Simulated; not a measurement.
This script for a geometry optimisation of CH5NOSi, SMILES N[SiH2]C=O with the program through its Python package holds a mistake.

`opt.py`
```python
import warnings

import dft as az
from ase import Atoms
import numpy as np
import pandas as pd

warnings.simplefilter('ignore', az.DeckWarning)

atoms = Atoms(['N', 'Si', 'C', 'O', 'H', 'H', 'H', 'H', 'H'], positions=[
    (-1.1837, 0.1747, -0.8887),
    (0.3596, -0.1193, -0.3928),
    (0.4921, -0.4724, 1.4258),
    (0.31, 0.4097, 2.244),
    (-1.1969, 0.621, -1.8484),
    (-1.6076, 0.9611, -0.2926),
    (1.1689, 1.0759, -0.8012),
    (0.8627, -1.2374, -1.2272),
    (-1.1837, 0.1747, -0.8887),
])
geometry = az.Crystal.molecule_from_ase(atoms)

setup = (
    geometry.calculation()
    .basis(gaussian='cc-pVDZ')
    .functional('b3lyp')
)
symbols = [site.symbol for site in geometry.cartesian_sites]
start = np.array([site.position_ang for site in geometry.cartesian_sites], dtype=float)
rep = setup.relax(force_tolerance=0.005, max_steps=30).run(threads=1, backend='cpu').report
end = np.array(rep['positions_ang'])

print(f'E = {rep["free_energy_ev"]:.6f} eV = {rep["free_energy_ev"] / 27.211386246:.7f} Ha')
print('converged:', rep['converged'], ' doubts:', rep['published_state_doubts'] or 'none')

print('final positions (A) and the move of each atom')
for symbol, xyz, old in zip(symbols, end, start):
    print(f'{symbol:2s} {xyz[0]:10.5f} {xyz[1]:10.5f} {xyz[2]:10.5f}   {np.linalg.norm(xyz - old):7.4f}')

charges = rep['charge_distribution']
table = pd.DataFrame({'atom': symbols, 'mulliken': charges['mulliken_charges_e'], 'lowdin': charges['lowdin_charges_e']})
print(table.round(3).to_string())
print('dipole (e A):', np.round(charges['dipole_moment_e_ang'], 4) + 0.0)
with open('ch5nosi_opt.xyz', 'w') as handle:
    handle.write(f'{len(symbols)}\nrelaxed CH5NOSi\n')
    handle.writelines(f'{s:2s} {x:11.6f} {y:11.6f} {z:11.6f}\n' for s, (x, y, z) in zip(symbols, end))
```

Running `python opt.py` prints:
```text
Traceback (most recent call last):
  File "opt.py", line 30, in <module>
    rep = setup.relax(force_tolerance=0.005, max_steps=30).run(threads=1, backend='cpu').report
          ~~~~~~~~~~~~~~~~~~~~~~~~~~~~~~~~~~~~~~~~~~~~~~~~~~~~^^^^^^^^^^^^^^^^^^^^^^^^^^
  ...
dft.GaussianBasisError: two nuclei lie on one point
```
(Library frames cut from the traceback.)

Find the fault and give the corrected script.

The cap on steps that the faulty run carried goes too. The change:

```diff
--- before
+++ after
@@ -18,3 +18,3 @@
     (0.8627, -1.2374, -1.2272),
-    (-1.1837, 0.1747, -0.8887),
+    (0.8833, -1.4596, 1.7639),
 ])
@@ -29,3 +29,3 @@
 start = np.array([site.position_ang for site in geometry.cartesian_sites], dtype=float)
-rep = setup.relax(force_tolerance=0.005, max_steps=30).run(threads=1, backend='cpu').report
+rep = setup.relax(force_tolerance=0.005).run(threads=1, backend='cpu').report
 end = np.array(rep['positions_ang'])
```

With that change:

```console
$ python opt.py
E = -12533.519262 eV = -460.5983373 Ha
converged: True  doubts: none
final positions (A) and the move of each atom
N    -1.15534    0.37494   -0.87494    0.2027
Si    0.47014   -0.16959   -0.56784    0.2130
C     0.47455   -0.39978    1.36173    0.0984
O    -0.45330    0.03011    2.02083    0.8812
H    -1.35143    0.98061   -1.66724    0.4313
H    -1.59641    0.74265   -0.02993    0.3418
H     1.58348    0.78313   -0.90935    0.5189
H     0.78338   -1.47532   -1.23070    0.2508
H     1.33334   -0.91304    1.88025    0.7175
  atom  mulliken  lowdin
0    N    -0.268   0.111
1   Si     0.382   0.109
2    C     0.064  -0.199
3    O    -0.197   0.171
4    H     0.097  -0.007
5    H     0.106  -0.014
6    H    -0.099  -0.077
7    H    -0.088  -0.072
8    H     0.003  -0.024
dipole (e A): [ 0.1759  0.1137 -0.2608]
```

It writes `ch5nosi_opt.xyz`:
```text
9
relaxed CH5NOSi
N    -1.155341    0.374936   -0.874944
Si    0.470139   -0.169593   -0.567842
C     0.474551   -0.399780    1.361725
O    -0.453300    0.030105    2.020829
H    -1.351432    0.980607   -1.667238
H    -1.596411    0.742653   -0.029932
H     1.583482    0.783130   -0.909351
H     0.783377   -1.475320   -1.230700
H     1.333337   -0.913037    1.880253
```

Total energies depend on the basis set; only differences at equal settings carry meaning. The end point is the stationary point reached from this start; no frequency run checks that it is a minimum, and the basis set is modest. The Löwdin charges here are taken after orthogonalising the functions within each atom; they differ from plain Löwdin charges, and their signs can be unphysical. b3lyp holds the VWN-RPA fit, as in Gaussian; the form of ORCA and Turbomole is b3lyp5. Finished in 100 s on 1 thread of Arm Neoverse V1 (shared host), peak memory 0.27 GiB.
